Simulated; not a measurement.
# C2H8Si: atomisation energy, by script

How much energy holds C2H8Si together? Aim: an atomisation energy, for C2H8Si, run from a script.

All numbers are computed with an electronic-structure code through its Python package. Level of theory: r2SCAN/pcseg-2.

### 1 Starting point

Bond lengths: C1–C2 1.470 Å, C2–Si3 1.834 Å, C1–H4 1.084 Å, C1–H5 1.102 Å, C1–H6 1.117 Å, C2–H7 1.087 Å, C2–H8 1.056 Å, Si3–H9 1.546 Å, Si3–H10 1.488 Å, Si3–H11 1.494 Å. Angles (14 of 18 angles, heavy atoms first): C1–C2–Si3 114.1°, C1–C2–H7 109.3°, C1–C2–H8 109.8°, Si3–C2–H7 107.1°, Si3–C2–H8 107.5°, C2–C1–H4 111.6°, C2–C1–H5 115.2°, C2–C1–H6 115.3°, C2–Si3–H9 111.3°, C2–Si3–H10 112.0°, C2–Si3–H11 111.4°, H7–C2–H8 108.9°, H4–C1–H5 102.1°, H4–C1–H6 103.7°.

The script holds or builds the structure itself.

### 2 Script

tae_c2h8si.py

```python
"""Energy to split C2H8Si into its atoms."""

from collections import Counter

import dft as az


def energy_of(molecule, charge=0, unpaired=0):
    calc = (
        molecule.calculation()
        .basis(gaussian="pcseg-2")
        .functional("r2SCAN")
        .accuracy("high")
    )
    if charge:
        calc = calc.charge(charge)
    if unpaired:
        calc = calc.spin("collinear", total=unpaired)
    report = calc.run().report
    if report["published_state_doubts"]:
        print("  doubts:", report["published_state_doubts"])
    return report["free_energy_ev"]

geometry_ang = [
    ("C", (-0.8024, 1.0234, -0.4093)),
    ("C", (-0.5327, -0.4049, -0.1888)),
    ("Si", (1.127, -0.7534, 0.5095)),
    ("H", (-1.784, 1.183, -0.8416)),
    ("H", (-0.1447, 1.518, -1.1428)),
    ("H", (-0.8133, 1.6549, 0.512)),
    ("H", (-0.5985, -0.9338, -1.1363)),
    ("H", (-1.2472, -0.806, 0.4771)),
    ("H", (1.3112, -0.0748, 1.8861)),
    ("H", (2.2177, -0.2458, -0.3658)),
    ("H", (1.3322, -2.2177, 0.7205)),
]
mol = az.Crystal.molecule()
for symbol, xyz in geometry_ang:
    mol = mol.atom(symbol, xyz)

# Hund ground states
unpaired = {"C": 2, "Si": 2, "H": 1}
counts = Counter(site.symbol for site in mol.cartesian_sites)
atom_energy = {s: energy_of(az.Crystal.molecule().atom(s, (0, 0, 0)), 0, unpaired[s]) for s in counts}
whole = energy_of(mol, 0, 0)
for s, e in atom_energy.items():
    print(f"{s:2s} x{counts[s]}  {e:14.5f} eV")
print(f"C2H8Si: {whole:.5f} eV")
split = sum(counts[s] * e for s, e in atom_energy.items()) - whole
print(f"atomisation energy (no zero-point term): {96.485332 * split:.1f} kJ/mol, {split / sum(counts.values()):.3f} eV an atom")
```

### 3 The input behind the calls

The package turns the script's settings into the engine's input (first run):

```yaml
crystal:
  periodic: [false, false, false]
  atoms:
    - { symbol: C, position_ang: [0.0, 0.0, 0.0] }
accuracy: high
basis:
  gaussian:
    orbitals: pcseg-2
hamiltonian:
  xc: r2scan
magnetization:
  spin_polarized: true
  initial_magnetization: 2.0
```

### 4 Running it

Command:

```bash
> python tae_c2h8si.py
```

The log of the run:

```text
C  x2     -1029.44893 eV
Si x1     -7873.49397 eV
H  x8       -13.60816 eV
C2H8Si: -10080.95752 eV
atomisation energy (no zero-point term): 3830.5 kJ/mol, 3.609 eV an atom
```

Run time: 46 s. Hardware: 1 thread of Arm Neoverse V1, shared host; peak memory 1.2 GiB.

### 5 What changed from run to run

The engine's inputs for the other runs:

Run 2, against run 1:

```diff
@@ -4 +4 @@
-    - { symbol: C, position_ang: [0.0, 0.0, 0.0] }
+    - { symbol: Si, position_ang: [0.0, 0.0, 0.0] }
```

Run 3, against run 1:

```diff
@@ -4 +4 @@
-    - { symbol: C, position_ang: [0.0, 0.0, 0.0] }
+    - { symbol: H, position_ang: [0.0, 0.0, 0.0] }
@@ -13 +13 @@
-  initial_magnetization: 2.0
+  initial_magnetization: 1.0
```

Run 4, against run 1:

```diff
@@ -4 +4,11 @@
-    - { symbol: C, position_ang: [0.0, 0.0, 0.0] }
+    - { symbol: C, position_ang: [-0.8024, 1.0234, -0.4093] }
+    - { symbol: C, position_ang: [-0.5327, -0.4049, -0.1888] }
+    - { symbol: Si, position_ang: [1.127, -0.7534, 0.5095] }
+    - { symbol: H, position_ang: [-1.784, 1.183, -0.8416] }
+    - { symbol: H, position_ang: [-0.1447, 1.518, -1.1428] }
+    - { symbol: H, position_ang: [-0.8133, 1.6549, 0.512] }
+    - { symbol: H, position_ang: [-0.5985, -0.9338, -1.1363] }
+    - { symbol: H, position_ang: [-1.2472, -0.806, 0.4771] }
+    - { symbol: H, position_ang: [1.3112, -0.0748, 1.8861] }
+    - { symbol: H, position_ang: [2.2177, -0.2458, -0.3658] }
+    - { symbol: H, position_ang: [1.3322, -2.2177, 0.7205] }
@@ -11,3 +20,0 @@
-magnetization:
-  spin_polarized: true
-  initial_magnetization: 2.0
```

### 6 What each run gave

From the records of these 4 runs:

| run | system | unpaired or total moment | energy (eV) | <S²> | SCF cycles | CPU time (s) |
| --- | --- | --- | --- | --- | --- | --- |
| 1 | C | 2 | -1029.4489 | 2.01 | 47 | 2 |
| 2 | Si | 2 | -7873.4940 | 2.01 | 37 | 3.8 |
| 3 | H | 1 | -13.6082 | 0.75 | 12 | 0.45 |
| 4 | C2H8Si | not set | -10080.9575 | 0.00 | 21 | 39 |

Totals carry meaning only in balanced differences at one level of theory.

### 7 What came out

| quantity | value |
| --- | --- |
| atomisation energy, no zero point | 3830.5 kJ/mol |
| runs compared | 4 |

In words: Zero-point motion and spin-orbit terms of the atoms are left out, and both would lower it. 3830.5 kJ/mol from the electronic energies, without the zero-point term. The geometry is a force-field or estimated start, not a minimum of this method, and the basis set is short of its limit. All parts are taken at fixed geometry, without zero-point energy.
